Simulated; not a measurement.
# Monolayer Zr2CF2 (M2XT2-fcc type, a generated structure): simulated STM, part 2 of 3

The task: relax monolayer Zr2CF2 (M2XT2-fcc type, a generated structure) and compute the vacuum tail of its states by energy, as an STM tip samples it.

DFT PBE+D3(BJ), scalar-relativistic, plane waves, PAW. Earlier steps stand in the parts before.

### Step 4. Relaxing the atoms

input.yaml

```yaml
crystal:
  lattice:
    - [3.2815401895, 0.0, 0.0]
    - [-1.6407700948, 2.8418971677, 0.0]
    - [0.0, 0.0, 25.1358870488]
  atoms:
    - { symbol: Zr, position: [0.3333333333, 0.6666666667, 0.5490579662] }
    - { symbol: Zr, position: [0.6666666667, 0.3333333333, 0.450942034] }
    - { symbol: C, position: [0.0, 0.0, 0.5000000004] }
    - { symbol: F, position: [0.6666666667, 0.3333333333, 0.6021624389] }
    - { symbol: F, position: [0.3333333333, 0.6666666667, 0.3978375611] }
basis:
  ecutwfc: 600.0
  fft_grid_basis: typed
kpoints:
  mp_grid: { grid: [9, 9, 1] }
hamiltonian:
  xc: pbe
  dispersion: d3bj
  pseudopotentials: { kind: paw }
scf:
  occupations: { method: gaussian, width: 0.05 }
output:
  forces: true
  eigenvalues: true
efield:
  axis: 3
  dipole_correction: true
  ramp_width: 0.04
relax:
  adjacent_minimum: "off"
  f_tol: 0.04
  max_steps: 40
```

The run is started by

```sh
$ dft run input.yaml --threads 1 --pin off --max-ram 2211MiB --backend cpu --events-out ev --progress --plain --runs-dir out
```

The program printed:

```text
Warning: RAYON_NUM_THREADS=1 ignored (pool sized by the plan → 1); use --threads N
Engine: dft, aarch64-unknown-linux-gnu
Pseudopotentials: kind: paw
Pseudopotential: Zr, paw, valence charge 12, recommended cutoff 420 eV (normal), Zr.paw
Pseudopotential: C, paw, valence charge 4, recommended cutoff 420 eV (normal), C.paw
Pseudopotential: F, paw, valence charge 7, recommended cutoff 420 eV (normal), F.paw
Functional definition: PBE
  parameter kappa = 0.804
  parameter beta = 0.06672455060314922
  exchange = pbe_x(kappa = kappa, mu = beta*pi^2/3)
  correlation = pbe_c(beta = beta)
Crystal: 5 atoms, lattice volume = 234.412 Å³
Basis set: ecut = 600 eV, 7913 PW (Γ), exchange–correlation on 54×54×432 points (8 copies of the dense FFT grid, shifted against one another)
Bands: 26, of which v1, the nominal top of the filled ones, is band 21 counted from 1 (20 counted from 0)
Symmetry: 6 space group operations
k-points: 12 of 81 (time reversal used)
Non-local potential: Zr, projectors of the file, l = 0: 3, l = 1: 2, l = 2: 2, l = 3: 2
Non-local potential: C, projectors of the file, l = 0: 2, l = 1: 2, l = 2: 1
Non-local potential: F, projectors of the file, l = 0: 2, l = 1: 2, l = 2: 1
PAW form: soft (Blöchl's): semilocal exchange-correlation on the pseudo side does not see the compensation charge
PAW one-centre angular grid: Zr, 590 points (default); XC on 64 Gauss nodes
PAW one-centre angular grid: C, 110 points (default); XC on 64 Gauss nodes
PAW one-centre angular grid: F, 110 points (default); XC on 64 Gauss nodes
Initial density: superposition of atomic densities (neutral atoms: chi_scale 0, normalization atom), corrected by the library's trained network
Initial wavefunctions: pseudopotential atomic-orbital guess
Functional: x = pbe(κ = 0.804, μ = 0.2195149727645171), c = pbe(β = 0.06672455060314922)
SCF iter   1: F=—  HF=-10242.101556 eV  |F-HF|=—  |Δ(HF+E_count)|=         —  Δρ=3.55e-3  dr2=2.74e-2  ethr=1.77e-3  p=0.000 e·Å  D=1.15e-10 V/Å  ΔV_dip=-0.00 eV  dr2_dipole=1.05e-9  V_vac-E_F(+/−)=3.84/3.84 eV  ⟨swp⟩=7.2  Hψ=1607  notcnv=0
efield: sawtooth ramp at fractional position 0.9800 (placed from the atoms, in the widest stretch of the axis that holds none; the zero of the levels goes with the place), width 0.0400; the density the first Hamiltonian is built on has a dipole p = 0.000 e·Å; the dipole correction subtracts the counter field D = 1.15e-10 V/Å, which shifts the + side's vacuum level by -0.00 eV against the − side's; the planar-averaged density in the ramp window peaks in size at 1.3e-6 e/Å³
preconditioner: auto → LDOS  [insulator: Δε(μ)=0.130 eV  Ē_g=8.366 eV  σ=0.050 eV  W_gap=0.50  n_scr=16 (ndim 8)  ℏωp=11.4 eV  f_vac=0.700  D(μ)=1.68/eV (n_scr^D=8)  ε∞_Penn≈2.8  β→1.0]
SCF iter   2: F=—  HF=-10242.100914 eV  |F-HF|=—  |Δ(HF+E_count)|=   6.42e-4  Δρ=3.39e-3  dr2=1.99e-2  ethr=6.52e-5  p=0.000 e·Å  D=5.68e-5 V/Å  ΔV_dip=-0.00 eV  dr2_dipole=4.19e-9  V_vac-E_F(+/−)=4.00/4.00 eV  ⟨swp⟩=3.3  Hψ=805  notcnv=0  defer=11
SCF iter   3: F=—  HF=-10242.096169 eV  |F-HF|=—  |Δ(HF+E_count)|=   4.75e-3  Δρ=5.31e-4  dr2=7.21e-4  ethr=4.74e-5  p=0.000 e·Å  D=1.70e-5 V/Å  ΔV_dip=-0.00 eV  dr2_dipole=3.64e-11  V_vac-E_F(+/−)=4.06/4.06 eV  ⟨swp⟩=2.0  Hψ=524  notcnv=0  defer=11
SCF iter   4: F=—  HF=-10242.096115 eV  |F-HF|=—  |Δ(HF+E_count)|=   5.41e-5  Δρ=1.34e-4  dr2=3.73e-5  ethr=1.72e-6  p=-0.000 e·Å  D=-2.07e-6 V/Å  ΔV_dip=0.00 eV  dr2_dipole=6.41e-11  V_vac-E_F(+/−)=4.07/4.07 eV  ⟨swp⟩=2.4  Hψ=479  notcnv=0  defer=11
iter 5 did not close the SCF: its close was put off for the readings that it lacked (scf_convergence_deferred on its scf_iter line)
SCF iter   5: F=-10242.096124 eV  HF=-10242.096123 eV  |F-HF|=8.25e-7  |Δ(HF+E_count)|=   8.12e-6  Δρ=5.11e-5  dr2=6.52e-6  ethr=8.88e-8  p=0.000 e·Å  D=7.90e-7 V/Å  ΔV_dip=-0.00 eV  dr2_dipole=1.35e-11  V_vac-E_F(+/−)=4.07/4.07 eV  ⟨swp⟩=2.8  Hψ=579  notcnv=0  defer=11
SCF iter   6: F=-10242.096127 eV  HF=-10242.096126 eV  |F-HF|=7.34e-7  |Δ(HF+E_count)|=   3.20e-6  Δρ=1.33e-5  dr2=4.31e-7  ethr=1.55e-8  p=0.000 e·Å  D=4.48e-8 V/Å  ΔV_dip=-0.00 eV  dr2_dipole=2.16e-11  V_vac-E_F(+/−)=4.07/4.07 eV  ⟨swp⟩=7.6  Hψ=1414  notcnv=0
SCF 1 converged in 6 iterations: F = -10242.096127 eV  dr2 = 4.31e-7
relax step   1: F+E_penalty+E_count = -10242.09612719 eV  Δ(F+E_penalty+E_count) = +0.000e0 eV  max|allowed force component| = 2.041e-1 eV/Å  Δτ_max = 0.0000 Å  (6 SCF iters, dr2 threshold 4.00e-5 eV, accepted)
Initial density: handed on by an earlier stage of this run
Initial wavefunctions: those handed on with the density
iter 1 solved again at ethr=8.51e-6 eV; its pass at ethr=3.10e-3 eV (dr2=3.58e-3 eV) is discarded
SCF iter   1: F=—  HF=-10242.094898 eV  |F-HF|=—  |Δ(HF+E_count)|=         —  Δρ=1.09e-3  dr2=3.12e-3  ethr=8.51e-6  p=0.000 e·Å  D=4.48e-8 V/Å  ΔV_dip=-0.00 eV  dr2_dipole=2.05e-11  V_vac-E_F(+/−)=4.12/4.12 eV  ⟨swp⟩=2.0  Hψ=1091  notcnv=0  defer=12
efield: sawtooth ramp at fractional position 0.9800 (handed on by an earlier solve), width 0.0400; the density the first Hamiltonian is built on has a dipole p = 0.000 e·Å; the dipole correction subtracts the counter field D = 4.48e-8 V/Å, which shifts the + side's vacuum level by -0.00 eV against the − side's; the planar-averaged density in the ramp window peaks in size at 1.4e-7 e/Å³
preconditioner: auto → LDOS  [insulator: Δε(μ)=0.166 eV  Ē_g=8.297 eV  σ=0.050 eV  W_gap=0.50  n_scr=16 (ndim 8)  ℏωp=11.4 eV  f_vac=0.704  D(μ)=1.67/eV (n_scr^D=8)  ε∞_Penn≈2.9  β→1.0]
SCF iter   2: F=—  HF=-10242.094717 eV  |F-HF|=—  |Δ(HF+E_count)|=   1.82e-4  Δρ=9.31e-4  dr2=2.70e-3  ethr=7.43e-6  p=-0.000 e·Å  D=-6.82e-7 V/Å  ΔV_dip=0.00 eV  dr2_dipole=3.73e-12  V_vac-E_F(+/−)=4.20/4.20 eV  ⟨swp⟩=2.0  Hψ=437  notcnv=0  defer=12
SCF iter   3: F=—  HF=-10242.094176 eV  |F-HF|=—  |Δ(HF+E_count)|=   5.41e-4  Δρ=1.89e-4  dr2=9.80e-5  ethr=6.43e-6  p=-0.000 e·Å  D=-2.94e-7 V/Å  ΔV_dip=0.00 eV  dr2_dipole=2.10e-12  V_vac-E_F(+/−)=4.19/4.19 eV  ⟨swp⟩=2.0  Hψ=430  notcnv=0  defer=12
SCF iter   4: F=—  HF=-10242.094336 eV  |F-HF|=—  |Δ(HF+E_count)|=   1.60e-4  Δρ=4.17e-5  dr2=2.98e-6  ethr=2.33e-7  p=-0.000 e·Å  D=-1.94e-7 V/Å  ΔV_dip=0.00 eV  dr2_dipole=7.40e-13  V_vac-E_F(+/−)=4.19/4.19 eV  ⟨swp⟩=2.2  Hψ=437  notcnv=0  defer=12
SCF iter   5: F=-10242.094338 eV  HF=-10242.094339 eV  |F-HF|=5.21e-8  |Δ(HF+E_count)|=   2.92e-6  Δρ=1.88e-5  dr2=5.41e-7  ethr=6.20e-9  p=-0.000 e·Å  D=-2.11e-7 V/Å  ΔV_dip=0.00 eV  dr2_dipole=1.54e-13  V_vac-E_F(+/−)=4.19/4.19 eV  ⟨swp⟩=11.6  Hψ=1650  notcnv=0
SCF 2 converged in 5 iterations: F = -10242.094338 eV  dr2 = 5.41e-7
relax step   2: F+E_penalty+E_count = -10242.09433846 eV  Δ(F+E_penalty+E_count) = +1.789e-3 eV  max|allowed force component| = 3.102e-1 eV/Å  Δτ_max = 0.0160 Å  (5 SCF iters, dr2 threshold 2.60e-6 eV, rejected (line search))
SCF iter   1: F=—  HF=-10242.097527 eV  |F-HF|=—  |Δ(HF+E_count)|=         —  Δρ=7.73e-4  dr2=1.44e-3  ethr=4.28e-5  p=-0.000 e·Å  D=-2.11e-7 V/Å  ΔV_dip=0.00 eV  dr2_dipole=1.49e-13  V_vac-E_F(+/−)=4.16/4.16 eV  ⟨swp⟩=2.0  Hψ=684  notcnv=0  defer=12
efield: sawtooth ramp at fractional position 0.9800 (handed on by an earlier solve), width 0.0400; the density the first Hamiltonian is built on has a dipole p = -0.000 e·Å; the dipole correction subtracts the counter field D = -2.11e-7 V/Å, which shifts the + side's vacuum level by +0.00 eV against the − side's; the planar-averaged density in the ramp window peaks in size at 1.9e-7 e/Å³
preconditioner: auto → LDOS  [metal: Δε(μ)=0.133 eV  Ē_g=8.276 eV  σ=0.050 eV  W_gap=0.50  n_scr=16 (ndim 8)  ℏωp=11.4 eV  f_vac=0.703  D(μ)=1.67/eV (n_scr^D=8)  β→1.0]
SCF iter   2: F=—  HF=-10242.097492 eV  |F-HF|=—  |Δ(HF+E_count)|=   3.48e-5  Δρ=6.47e-4  dr2=1.38e-3  ethr=3.44e-6  p=-0.000 e·Å  D=-9.04e-8 V/Å  ΔV_dip=0.00 eV  dr2_dipole=9.00e-14  V_vac-E_F(+/−)=4.14/4.14 eV  ⟨swp⟩=2.7  Hψ=564  notcnv=0  defer=12
SCF iter   3: F=—  HF=-10242.097223 eV  |F-HF|=—  |Δ(HF+E_count)|=   2.69e-4  Δρ=1.15e-4  dr2=3.49e-5  ethr=3.29e-6  p=-0.000 e·Å  D=-1.15e-7 V/Å  ΔV_dip=0.00 eV  dr2_dipole=3.27e-14  V_vac-E_F(+/−)=4.14/4.14 eV  ⟨swp⟩=2.0  Hψ=430  notcnv=0  defer=12
SCF iter   4: F=—  HF=-10242.097378 eV  |F-HF|=—  |Δ(HF+E_count)|=   1.55e-4  Δρ=2.03e-5  dr2=6.36e-7  ethr=8.31e-8  p=-0.000 e·Å  D=-7.39e-8 V/Å  ΔV_dip=0.00 eV  dr2_dipole=4.73e-14  V_vac-E_F(+/−)=4.14/4.14 eV  ⟨swp⟩=2.6  Hψ=442  notcnv=0  defer=12
SCF iter   5: F=—  HF=-10242.097379 eV  |F-HF|=—  |Δ(HF+E_count)|=   1.45e-6  Δρ=8.73e-6  dr2=1.11e-7  ethr=2.38e-10  p=-0.000 e·Å  D=-7.45e-8 V/Å  ΔV_dip=0.00 eV  dr2_dipole=2.51e-14  V_vac-E_F(+/−)=4.13/4.13 eV  ⟨swp⟩=11.7  Hψ=1813  notcnv=0
SCF iter   6: F=-10242.097379 eV  HF=-10242.097379 eV  |F-HF|=1.68e-8  |Δ(HF+E_count)|=   4.41e-8  Δρ=2.51e-6  dr2=8.68e-9  ethr=2.38e-10  p=-0.000 e·Å  D=-7.07e-8 V/Å  ΔV_dip=0.00 eV  dr2_dipole=3.26e-15  V_vac-E_F(+/−)=4.14/4.14 eV  ⟨swp⟩=5.5  Hψ=1218  notcnv=0
SCF 3 converged in 6 iterations: F = -10242.097379 eV  dr2 = 8.68e-9
relax step   3: F+E_penalty+E_count = -10242.09737903 eV  Δ(F+E_penalty+E_count) = -1.252e-3 eV  max|allowed force component| = 1.357e-3 eV/Å  Δτ_max = 0.0053 Å  (6 SCF iters, accepted)
SCF converged after 6 iterations
Free energy (F): -10242.097379 eV
Harris-Foulkes:  -10242.097379 eV  (|F-HF|=1.68e-8)
Internal energy: -10242.095286 eV  (E = F + TS)
E sigma→0 (E₀):  -10242.096333 eV
Entropy (-TS):   -0.002093 eV (-0.419 meV/atom)
Fermi energy:    0.716455 eV
Dipole field:    D = 0.000000 V/Å  (p = 0.000000 e·Å, saw-weighted, corrected)
Work function:   Φ+ = 4.1353 eV   Φ− = 4.1353 eV
Levels:          The Fermi level and band energies are counted from a zero that moves with the ramp; work functions are not
--- Per-component energies (eV) ---
  E_band       = -725.620132
  E_kinetic    = 1173.529654
  E_local      = -42804.883963  (includes V_loc(G=0)·N_el)
  E_nonlocal   = 331.222857
  E_hartree    = 20761.481338
  E_xc         = -534.607986
  E_vxc        = -650.816210  (∫ρ·V_xc dr)
  E_paw        = -6407.003561  (= ΣΔE_a)
  E_vpaw       = -297.635061  (= ΣTr[D̂ρ^β])
  E_aug_tail   = 0.000850  (compensation charges beyond the density's cutoff)
  E_efield     = 0.000000  (sawtooth field / dipole correction)
  E_vefield    = -0.000000  (∫n·V_field dr)
  E_ewald      = 17239.171825
  E_disp       = -1.006300  (pairwise vdW)
  E_smearing   = -0.002093  (= −TS)
  E_closure    = 0.000000  (closes the sum)
  Σ components = -10242.097379   (vs F -10242.097379, Δ=0.00e0)
--- Forces (eV/Å), atoms counted from 1 ---
  atom   1  Zr    -0.00000000     0.00000000    -0.00135744
  atom   2  Zr     0.00000000     0.00000000     0.00135544
  atom   3  C     -0.00000000    -0.00000000     0.00000452
  atom   4  F     -0.00000000    -0.00000000    -0.00014812
  atom   5  F     -0.00000000     0.00000000     0.00014545
  max |Σ_I F_I| component: 1.53e-7 eV/Å
--- Band table (eV; the first three rows and the last of 12) ---
  k-point 0: bands = ["-48.6764", "-48.5656", "-27.4300", "-26.8431", "-26.4204", "-26.4204", "-26.3340", "-26.3340", "-24.2830", "-24.1446", "-10.2760", "-6.8277", "-6.1550", "-6.1550", "-6.0496", "-6.0323", "-6.0323", "-3.4971", "-2.2777", "-2.2777", "0.9929", "0.9929", "1.2297", "2.7348", "3.1178", "3.4001"]
  k-point 1: bands = ["-48.6640", "-48.5590", "-27.3778", "-26.8907", "-26.4865", "-26.4506", "-26.4447", "-26.3423", "-24.2377", "-24.1427", "-10.1957", "-6.6884", "-6.3753", "-6.1706", "-6.1391", "-6.0380", "-5.8674", "-3.3796", "-2.5863", "-2.3004", "0.5620", "1.2538", "1.3544", "2.8887", "2.9772", "3.3276"]
  k-point 2: bands = ["-48.6316", "-48.5432", "-27.2361", "-27.0663", "-26.7868", "-26.5197", "-26.4890", "-26.3702", "-24.1654", "-24.1497", "-10.0123", "-6.5144", "-6.4392", "-6.3272", "-6.1197", "-6.0598", "-5.9817", "-3.1744", "-3.0391", "-2.3141", "-0.2361", "1.7689", "1.9759", "2.8995", "2.9626", "3.6405"]
  k-point 11: bands = ["-48.5290", "-48.5290", "-27.2368", "-27.2368", "-27.0453", "-26.7448", "-26.6242", "-26.6242", "-24.1264", "-24.1264", "-9.6228", "-6.6392", "-6.6007", "-6.3206", "-6.3206", "-6.0552", "-6.0552", "-3.2847", "-3.2847", "-2.5701", "1.2345", "2.0399", "2.0399", "3.4439", "3.9325", "3.9325"]
--- Relaxed structure (3 steps of the walk, 2 accepted, 0 SCFs on fresh bases) ---
  F+E_penalty+E_count = -10242.09737903 eV   max|allowed force component| = 1.357e-3 eV/Å
  atoms:
    - { symbol: Zr, position: [0.3333333333333333, 0.6666666666666666, 0.5488466312164604] }
    - { symbol: Zr, position: [0.6666666666666666, 0.3333333333333333, 0.451153369754099] }
    - { symbol: C, position: [4.163677994574148e-24, 2.081838951525787e-24, 0.4999999876795549] }
    - { symbol: F, position: [0.6666666666666666, 0.3333333333333333, 0.6022507146798416] }
    - { symbol: F, position: [0.3333333333333333, 0.6666666666666666, 0.39774929727004393] }
```

Run time: 64 s. Hardware: 1 thread of Arm Neoverse N1, shared host; peak memory 0.53 GiB.

Relaxation path:

| step | E - E(step 1) (eV/cell) | largest force component (eV/Å) |
| --- | --- | --- |
| 1 | 0.0000 | 0.2041 |
| 2 | 0.0018 | 0.3102 |
| 3 | -0.0013 | 0.0014 |

Step 1 is the start. Step 2 was tried and not accepted.

From the log: work function 4.14 eV.

[end of part 2 of 3]
